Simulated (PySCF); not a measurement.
# C₄H₅FGe: core binding energies at several levels of theory

How much do the core binding energies of C₄H₅FGe (`F[C]1=CC=[CH][GeH2]1`) depend on the level of theory, and what does each level cost?

The runs use PySCF 2.14.0, with density-fitted response routines of our own; the level of theory stands in each step. All values are computed, except where a source is named. Atoms are numbered from 0 throughout.

**1. The starting structure**

11 atoms, charge 0, multiplicity 1; geometry from: GFN2-xTB. The atoms were then displaced at random by about 0.01 Å, so the start is not that level's minimum.

Bonds of the start (Å): F0–C1 1.31, C1–C2 1.32, C2–C3 1.49, C3–C4 1.36, C4–Ge5 1.95, Ge5–C1 1.95, C2–H6 1.09, C3–H7 1.07, C4–H8 1.07, Ge5–H9 1.51, Ge5–H10 1.49.

**2. Optimising the geometry at PBE0-D3(BJ)/def2-SVP**

The job: settings as JSON, then the geometry in Å.

```
{"job": {"xc": "PBE0", "basis": "def2-SVP", "d3": "d3bj", "grid": 1, "shake": 0.01, "kind": "geom"}, "charge": 0, "multiplicity": 1}
F     -2.049630     1.515840    -0.545590
C     -0.987350     0.799150    -0.266590
C      0.186830     1.346070    -0.002150
C      1.309050     0.403090     0.289610
C      0.993880    -0.915300     0.255410
Ge    -0.889150    -1.147740    -0.183370
H      0.408250     2.408270     0.020360
H      2.274200     0.796200     0.513970
H      1.740220    -1.653010     0.488030
H     -1.756660    -1.752480     0.892230
H     -1.191530    -1.825950    -1.477590
```

Run with:

```console
$ OMP_NUM_THREADS=1 python probes_run.py task.json out
```

The driver reads the jobs from task.json and runs them one after another.

Output:

```text
step   0  E = -2331.22901829  max force = 0.045284
step   1  E = -2331.23348438  max force = 0.009319
step   2  E = -2331.23361231  max force = 0.003902
step   3  E = -2331.23369320  max force = 0.001858
step   4  E = -2331.23370680  max force = 0.002270
step   5  E = -2331.23373013  max force = 0.000465
step   6  E = -2331.23373345  max force = 0.000119
optimisation converged
```

It took 83 s on 1 thread of Arm Neoverse N1, shared host; peak memory 0.53 GiB.

The steps of the relaxation:

| step | energy from step 0 (eV) | largest force component (eV/Å) |
| --- | --- | --- |
| 0 | 0.0000 | 2.3286 |
| 1 | -0.1215 | 0.4792 |
| 2 | -0.1250 | 0.2006 |
| 3 | -0.1272 | 0.0955 |
| 4 | -0.1276 | 0.1167 |
| 5 | -0.1282 | 0.0239 |
| 6 | -0.1283 | 0.0061 |

Distances of close pairs at the start and the end, largest changes first:

| bond | before (Å) | after (Å) | change (Å) |
| --- | --- | --- | --- |
| Ge5–H10 | 1.492 | 1.536 | +0.044 |
| C3–H7 | 1.066 | 1.096 | +0.030 |
| Ge5–H9 | 1.508 | 1.536 | +0.028 |
| C1–C2 | 1.322 | 1.344 | +0.022 |
| C2–C3 | 1.495 | 1.475 | -0.020 |
| C4–H8 | 1.075 | 1.091 | +0.016 |
| F0–C1 | 1.311 | 1.327 | +0.015 |
| C1–Ge5 | 1.951 | 1.964 | +0.013 |

The end geometry stands in the next job.

| at the end point | value |
| --- | --- |
| point group (found at 0.08 Å tolerance) | Cs |
| rotational constants (GHz, main isotopes) | 3.360, 2.522, 1.467 |
| dipole moment (D) | 1.23 |

**3. Core-electron binding energies: SCAN, X2C**

The job: settings as JSON, then the geometry in Å.

```
{"job": {"kind": "xps"}, "charge": 0, "multiplicity": 1}
F     -2.231466     1.389789    -0.612228
C     -1.132781     0.699272    -0.336376
C      0.059615     1.265860    -0.084046
C      1.160810     0.328394     0.204595
C      0.919268    -0.999704     0.197349
Ge    -0.954978    -1.253811    -0.224821
H      0.214404     2.348430    -0.088871
H      2.152974     0.740647     0.419734
H      1.690087    -1.743088     0.405120
H     -1.809774    -1.869106     0.893171
H     -1.244981    -1.957754    -1.558740
```

With the program's defaults for keys left out, this is: delta-SCF UKS SCAN, pcX-2 on the ionised atom, pcseg-1 elsewhere, spin-free X2C.

Output:

```text
ground state, core basis on atom 0 (F), 153 functions
  cycle   1  E = -2349.15618307  |g| = 5.94e-01
  cycle   2  E = -2349.03787150  |g| = 9.24e-01
  cycle   3  E = -2349.21692225  |g| = 1.80e-01
  cycle   4  E = -2349.22560581  |g| = 7.85e-02
  cycle   5  E = -2349.22710279  |g| = 2.48e-02
  cycle   6  E = -2349.22721450  |g| = 7.20e-03
  cycle   7  E = -2349.22722710  |g| = 2.03e-03
  cycle   8  E = -2349.22722547  |g| = 1.45e-03
  cycle   9  E = -2349.22722857  |g| = 4.59e-04
  E(ground) = -2349.36461269 Eh
hole in F 1s of atom 0
  cycle   1  E = -2322.84937642  |g| = 2.58e+00
  cycle   2  E = -2320.81018275  |g| = 2.72e+00
  cycle   3  E = -2321.98228950  |g| = 1.61e+00
  cycle   4  E = -2323.58840312  |g| = 5.36e-01
  cycle   5  E = -2323.66052971  |g| = 4.05e-01
  cycle   6  E = -2323.74073159  |g| = 1.76e-01
  cycle   7  E = -2323.75754018  |g| = 2.02e-02
  cycle   8  E = -2323.75775678  |g| = 1.04e-02
  cycle   9  E = -2323.75781117  |g| = 3.83e-03
  cycle  10  E = -2323.75782209  |g| = 1.77e-03
  cycle  11  E = -2323.75782831  |g| = 1.43e-03
  cycle  12  E = -2323.75782927  |g| = 1.46e-03
  cycle  13  E = -2323.75780309  |g| = 1.05e-03
  cycle  14  E = -2323.75779284  |g| = 8.51e-04
  cycle  15  E = -2323.75779368  |g| = 6.21e-04
  cycle  16  E = -2323.75779286  |g| = 4.58e-04
  E(ion) = -2323.90078876 Eh   <S^2> = 0.7577   hole on atom = 1.000   binding energy = 692.906 eV
ground state, core basis on atom 1 (C), 153 functions
  cycle   1  E = -2349.18744098  |g| = 1.06e-01
  cycle   2  E = -2349.18388710  |g| = 1.69e-01
  cycle   3  E = -2349.18854837  |g| = 2.56e-02
  cycle   4  E = -2349.18851476  |g| = 2.61e-02
  cycle   5  E = -2349.18870941  |g| = 2.50e-03
  cycle   6  E = -2349.18870787  |g| = 8.71e-04
  cycle   7  E = -2349.18871095  |g| = 3.19e-04
  E(ground) = -2349.32389428 Eh
hole in C 1s of atom 1
  cycle   1  E = -2337.85766404  |g| = 1.52e+00
  cycle   2  E = -2334.30573757  |g| = 2.93e+00
  cycle   3  E = -2337.71565122  |g| = 1.19e+00
  cycle   4  E = -2338.31914007  |g| = 5.61e-01
  cycle   5  E = -2338.43907344  |g| = 1.91e-01
  cycle   6  E = -2338.45067331  |g| = 1.04e-01
  cycle   7  E = -2338.45580183  |g| = 4.74e-02
  cycle   8  E = -2338.45698342  |g| = 1.85e-02
  cycle   9  E = -2338.45729992  |g| = 9.33e-03
  cycle  10  E = -2338.45763547  |g| = 8.13e-03
  cycle  11  E = -2338.45794393  |g| = 5.74e-03
  cycle  12  E = -2338.45806127  |g| = 4.59e-03
  cycle  13  E = -2338.45808114  |g| = 1.65e-03
  cycle  14  E = -2338.45809125  |g| = 8.44e-04
  cycle  15  E = -2338.45809326  |g| = 4.14e-04
  E(ion) = -2338.59338653 Eh   <S^2> = 0.9040   hole on atom = 1.000   binding energy = 291.992 eV
ground state, core basis on atom 2 (C), 153 functions
  cycle   1  E = -2349.18359098  |g| = 5.94e-02
  cycle   2  E = -2349.18319537  |g| = 4.50e-02
  cycle   3  E = -2349.18303341  |g| = 5.03e-02
  cycle   4  E = -2349.18369440  |g| = 8.93e-03
  cycle   5  E = -2349.18371619  |g| = 1.60e-03
  cycle   6  E = -2349.18371607  |g| = 6.78e-04
  cycle   7  E = -2349.18371584  |g| = 1.24e-04
  E(ground) = -2349.31950927 Eh
hole in C 1s of atom 2
  cycle   1  E = -2337.92587667  |g| = 1.52e+00
  cycle   2  E = -2336.71151895  |g| = 2.11e+00
  cycle   3  E = -2338.33266111  |g| = 5.88e-01
  cycle   4  E = -2338.40193808  |g| = 4.63e-01
  cycle   5  E = -2338.50294954  |g| = 1.05e-01
  cycle   6  E = -2338.50644071  |g| = 5.96e-02
  cycle   7  E = -2338.50839876  |g| = 1.36e-02
  cycle   8  E = -2338.50860312  |g| = 6.60e-03
  cycle   9  E = -2338.50869242  |g| = 5.50e-03
  cycle  10  E = -2338.50877792  |g| = 4.56e-03
  cycle  11  E = -2338.50886255  |g| = 4.12e-03
  cycle  12  E = -2338.50893700  |g| = 3.30e-03
  cycle  13  E = -2338.50902308  |g| = 2.09e-03
  cycle  14  E = -2338.50903960  |g| = 1.29e-03
  cycle  15  E = -2338.50904483  |g| = 1.26e-03
  cycle  16  E = -2338.50904691  |g| = 8.04e-04
  cycle  17  E = -2338.50904733  |g| = 1.93e-04
  E(ion) = -2338.64397636 Eh   <S^2> = 0.8463   hole on atom = 1.000   binding energy = 290.496 eV
ground state, core basis on atom 3 (C), 153 functions
  cycle   1  E = -2349.18326155  |g| = 5.96e-02
  cycle   2  E = -2349.18275027  |g| = 4.79e-02
  cycle   3  E = -2349.18263052  |g| = 5.07e-02
  cycle   4  E = -2349.18337013  |g| = 9.55e-03
  cycle   5  E = -2349.18339660  |g| = 7.58e-04
  cycle   6  E = -2349.18339588  |g| = 4.70e-04
  E(ground) = -2349.31850713 Eh
hole in C 1s of atom 3
  cycle   1  E = -2337.91160466  |g| = 1.51e+00
  cycle   2  E = -2336.56490053  |g| = 2.12e+00
  cycle   3  E = -2338.32013220  |g| = 5.38e-01
  cycle   4  E = -2338.32722850  |g| = 5.40e-01
  cycle   5  E = -2338.47712911  |g| = 1.83e-01
  cycle   6  E = -2338.49281788  |g| = 7.92e-02
  cycle   7  E = -2338.49641134  |g| = 2.71e-02
  cycle   8  E = -2338.49701673  |g| = 1.46e-02
  cycle   9  E = -2338.49731212  |g| = 9.49e-03
  cycle  10  E = -2338.49758019  |g| = 8.73e-03
  cycle  11  E = -2338.49781778  |g| = 5.58e-03
  cycle  12  E = -2338.49786374  |g| = 2.32e-03
  cycle  13  E = -2338.49788207  |g| = 1.54e-03
  cycle  14  E = -2338.49789096  |g| = 7.59e-04
  cycle  15  E = -2338.49789348  |g| = 5.91e-04
  cycle  16  E = -2338.49789451  |g| = 5.55e-04
  cycle  17  E = -2338.49789426  |g| = 1.44e-04
  E(ion) = -2338.63222161 Eh   <S^2> = 0.9060   hole on atom = 1.000   binding energy = 290.789 eV
ground state, core basis on atom 4 (C), 153 functions
  cycle   1  E = -2349.18356060  |g| = 6.16e-02
  cycle   2  E = -2349.18271483  |g| = 6.18e-02
  cycle   3  E = -2349.18313922  |g| = 4.63e-02
  cycle   4  E = -2349.18373292  |g| = 9.60e-03
  cycle   5  E = -2349.18376044  |g| = 2.44e-03
  cycle   6  E = -2349.18376376  |g| = 5.69e-04
  cycle   7  E = -2349.18376350  |g| = 1.35e-04
  E(ground) = -2349.31908313 Eh
hole in C 1s of atom 4
  cycle   1  E = -2337.93285744  |g| = 1.52e+00
  cycle   2  E = -2336.52406472  |g| = 2.16e+00
  cycle   3  E = -2338.32429887  |g| = 6.15e-01
  cycle   4  E = -2338.38997866  |g| = 5.02e-01
  cycle   5  E = -2338.52544168  |g| = 1.40e-01
  cycle   6  E = -2338.53318739  |g| = 5.84e-02
  cycle   7  E = -2338.53507857  |g| = 1.43e-02
  cycle   8  E = -2338.53519564  |g| = 8.77e-03
  cycle   9  E = -2338.53523655  |g| = 3.75e-03
  cycle  10  E = -2338.53525980  |g| = 1.68e-03
  cycle  11  E = -2338.53526805  |g| = 7.44e-04
  cycle  12  E = -2338.53526947  |g| = 4.77e-04
  E(ion) = -2338.67005836 Eh   <S^2> = 0.7979   hole on atom = 1.000   binding energy = 289.775 eV
```

It took 69 s on 1 thread of Arm Neoverse N1, shared host; peak memory 0.53 GiB.

The holes in one table. −ε is the ground-state orbital energy:

| hole | stands for | environment | ΔSCF (eV) | −ε (eV) | ⟨S²⟩ |
| --- | --- | --- | --- | --- | --- |
| F1s on F0 | F0 | vinylic fluorine | 692.91 | 667.4 | 0.758 |
| C1s on C1 | C1 | fully substituted alkene carbon | 291.99 (doubtful) | 276.0 | 0.904 |
| C1s on C2 | C2 | alkene CH | 290.50 | 274.0 | 0.846 |
| C1s on C3 | C3 | alkene CH | 290.79 (doubtful) | 274.4 | 0.906 |
| C1s on C4 | C4 | alkene CH | 289.77 | 273.8 | 0.798 |

Doubtful: the ion did not converge, its hole moved, or its ⟨S²⟩ is well above 0.75.

**4. Core-electron binding energies: B3LYP, X2C**

Same as in step 3 but for these lines:

```diff
@@ -1,2 +1,2 @@
-{"job": {"kind": "xps"}, "charge": 0, "multiplicity": 1}
+{"job": {"kind": "xps", "xc": "B3LYP"}, "charge": 0, "multiplicity": 1}
 F     -2.231466     1.389789    -0.612228
```

With the program's defaults for keys left out, this is: delta-SCF UKS B3LYP, pcX-2 on the ionised atom, pcseg-1 elsewhere, spin-free X2C.

Output:

```text
ground state, core basis on atom 0 (F), 153 functions
  cycle   1  E = -2349.36287961  |g| = 5.36e-01
  cycle   2  E = -2349.29298520  |g| = 7.94e-01
  cycle   3  E = -2349.41597693  |g| = 1.13e-01
  cycle   4  E = -2349.41899829  |g| = 5.36e-02
  cycle   5  E = -2349.41967185  |g| = 1.35e-02
  cycle   6  E = -2349.41970423  |g| = 4.90e-03
  cycle   7  E = -2349.41970919  |g| = 4.15e-04
  E(ground) = -2349.42331860 Eh
hole in F 1s of atom 0
  cycle   1  E = -2323.05390372  |g| = 2.60e+00
  cycle   2  E = -2322.77406306  |g| = 2.26e+00
  cycle   3  E = -2323.74163479  |g| = 6.44e-01
  cycle   4  E = -2323.79742600  |g| = 5.56e-01
  cycle   5  E = -2323.96749711  |g| = 4.87e-02
  cycle   6  E = -2323.96700081  |g| = 5.47e-02
  cycle   7  E = -2323.96861835  |g| = 1.04e-02
  cycle   8  E = -2323.96867577  |g| = 2.12e-03
  cycle   9  E = -2323.96867751  |g| = 5.37e-04
  cycle  10  E = -2323.96867845  |g| = 2.08e-04
  E(ion) = -2323.97223918 Eh   <S^2> = 0.7550   hole on atom = 1.000   binding energy = 692.559 eV
ground state, core basis on atom 1 (C), 153 functions
  cycle   1  E = -2349.37469866  |g| = 7.84e-02
  cycle   2  E = -2349.37336067  |g| = 1.11e-01
  cycle   3  E = -2349.37542263  |g| = 1.06e-02
  cycle   4  E = -2349.37543110  |g| = 7.31e-03
  cycle   5  E = -2349.37544583  |g| = 3.96e-04
  E(ground) = -2349.37868165 Eh
hole in C 1s of atom 1
  cycle   1  E = -2338.05198022  |g| = 1.52e+00
  cycle   2  E = -2336.60334583  |g| = 2.30e+00
  cycle   3  E = -2338.52979580  |g| = 4.57e-01
  cycle   4  E = -2338.55207267  |g| = 3.85e-01
  cycle   5  E = -2338.63742507  |g| = 1.08e-01
  cycle   6  E = -2338.64260266  |g| = 2.78e-02
  cycle   7  E = -2338.64303447  |g| = 7.58e-03
  cycle   8  E = -2338.64309060  |g| = 4.22e-03
  cycle   9  E = -2338.64311091  |g| = 2.22e-03
  cycle  10  E = -2338.64313292  |g| = 1.92e-03
  cycle  11  E = -2338.64313961  |g| = 5.08e-04
  cycle  12  E = -2338.64314046  |g| = 2.19e-04
  E(ion) = -2338.64645288 Eh   <S^2> = 0.7868   hole on atom = 1.000   binding energy = 292.039 eV
ground state, core basis on atom 2 (C), 153 functions
  cycle   1  E = -2349.37046259  |g| = 4.91e-02
  cycle   2  E = -2349.37002894  |g| = 5.02e-02
  cycle   3  E = -2349.37048898  |g| = 2.39e-02
  cycle   4  E = -2349.37063591  |g| = 6.40e-03
  cycle   5  E = -2349.37064250  |g| = 8.29e-04
  cycle   6  E = -2349.37064454  |g| = 2.01e-04
  E(ground) = -2349.37429073 Eh
hole in C 1s of atom 2
  cycle   1  E = -2338.11712801  |g| = 1.52e+00
  cycle   2  E = -2337.21304048  |g| = 1.98e+00
  cycle   3  E = -2338.59416139  |g| = 4.60e-01
  cycle   4  E = -2338.64178335  |g| = 3.33e-01
  cycle   5  E = -2338.68926848  |g| = 5.89e-02
  cycle   6  E = -2338.69050504  |g| = 2.63e-02
  cycle   7  E = -2338.69087953  |g| = 5.04e-03
  cycle   8  E = -2338.69091233  |g| = 2.49e-03
  cycle   9  E = -2338.69092476  |g| = 1.79e-03
  cycle  10  E = -2338.69093277  |g| = 9.72e-04
  cycle  11  E = -2338.69093460  |g| = 5.26e-04
  cycle  12  E = -2338.69093418  |g| = 2.02e-04
  E(ion) = -2338.69456267 Eh   <S^2> = 0.7731   hole on atom = 1.000   binding energy = 290.610 eV
ground state, core basis on atom 3 (C), 153 functions
  cycle   1  E = -2349.37022697  |g| = 4.43e-02
  cycle   2  E = -2349.37016164  |g| = 2.46e-02
  cycle   3  E = -2349.37021503  |g| = 1.91e-02
  cycle   4  E = -2349.37029799  |g| = 5.21e-03
  cycle   5  E = -2349.37030539  |g| = 3.32e-04
  E(ground) = -2349.37370481 Eh
hole in C 1s of atom 3
  cycle   1  E = -2338.10437272  |g| = 1.52e+00
  cycle   2  E = -2337.14963202  |g| = 1.98e+00
  cycle   3  E = -2338.59696548  |g| = 3.96e-01
  cycle   4  E = -2338.63509847  |g| = 2.94e-01
  cycle   5  E = -2338.67644049  |g| = 7.08e-02
  cycle   6  E = -2338.67860040  |g| = 2.01e-02
  cycle   7  E = -2338.67884070  |g| = 8.23e-03
  cycle   8  E = -2338.67891849  |g| = 3.24e-03
  cycle   9  E = -2338.67895723  |g| = 2.45e-03
  cycle  10  E = -2338.67898703  |g| = 1.77e-03
  cycle  11  E = -2338.67899666  |g| = 7.29e-04
  cycle  12  E = -2338.67899808  |g| = 2.81e-04
  E(ion) = -2338.68251525 Eh   <S^2> = 0.7883   hole on atom = 1.000   binding energy = 290.922 eV
ground state, core basis on atom 4 (C), 153 functions
  cycle   1  E = -2349.37054740  |g| = 4.46e-02
  cycle   2  E = -2349.37025033  |g| = 3.88e-02
  cycle   3  E = -2349.37044975  |g| = 2.70e-02
  cycle   4  E = -2349.37064490  |g| = 1.86e-03
  cycle   5  E = -2349.37064757  |g| = 4.95e-04
  E(ground) = -2349.37418295 Eh
hole in C 1s of atom 4
  cycle   1  E = -2338.12441497  |g| = 1.52e+00
  cycle   2  E = -2337.00303112  |g| = 2.07e+00
  cycle   3  E = -2338.60214722  |g| = 4.63e-01
  cycle   4  E = -2338.64566048  |g| = 3.58e-01
  cycle   5  E = -2338.71468046  |g| = 8.66e-02
  cycle   6  E = -2338.71792972  |g| = 2.79e-02
  cycle   7  E = -2338.71836572  |g| = 5.92e-03
  cycle   8  E = -2338.71839452  |g| = 3.10e-03
  cycle   9  E = -2338.71840301  |g| = 1.58e-03
  cycle  10  E = -2338.71840958  |g| = 7.53e-04
  cycle  11  E = -2338.71841004  |g| = 3.79e-04
  E(ion) = -2338.72198498 Eh   <S^2> = 0.7730   hole on atom = 1.000   binding energy = 289.861 eV
```

Run time: 88 s. Hardware: 1 thread of Arm Neoverse N1, shared host; peak memory 0.61 GiB.

The holes in one table. −ε is the ground-state orbital energy:

| hole | stands for | environment | ΔSCF (eV) | −ε (eV) | ⟨S²⟩ |
| --- | --- | --- | --- | --- | --- |
| F1s on F0 | F0 | vinylic fluorine | 692.56 | 672.8 | 0.755 |
| C1s on C1 | C1 | fully substituted alkene carbon | 292.04 | 279.2 | 0.787 |
| C1s on C2 | C2 | alkene CH | 290.61 | 277.3 | 0.773 |
| C1s on C3 | C3 | alkene CH | 290.92 | 277.6 | 0.788 |
| C1s on C4 | C4 | alkene CH | 289.86 | 277.1 | 0.773 |

[end of part 1 of 4]
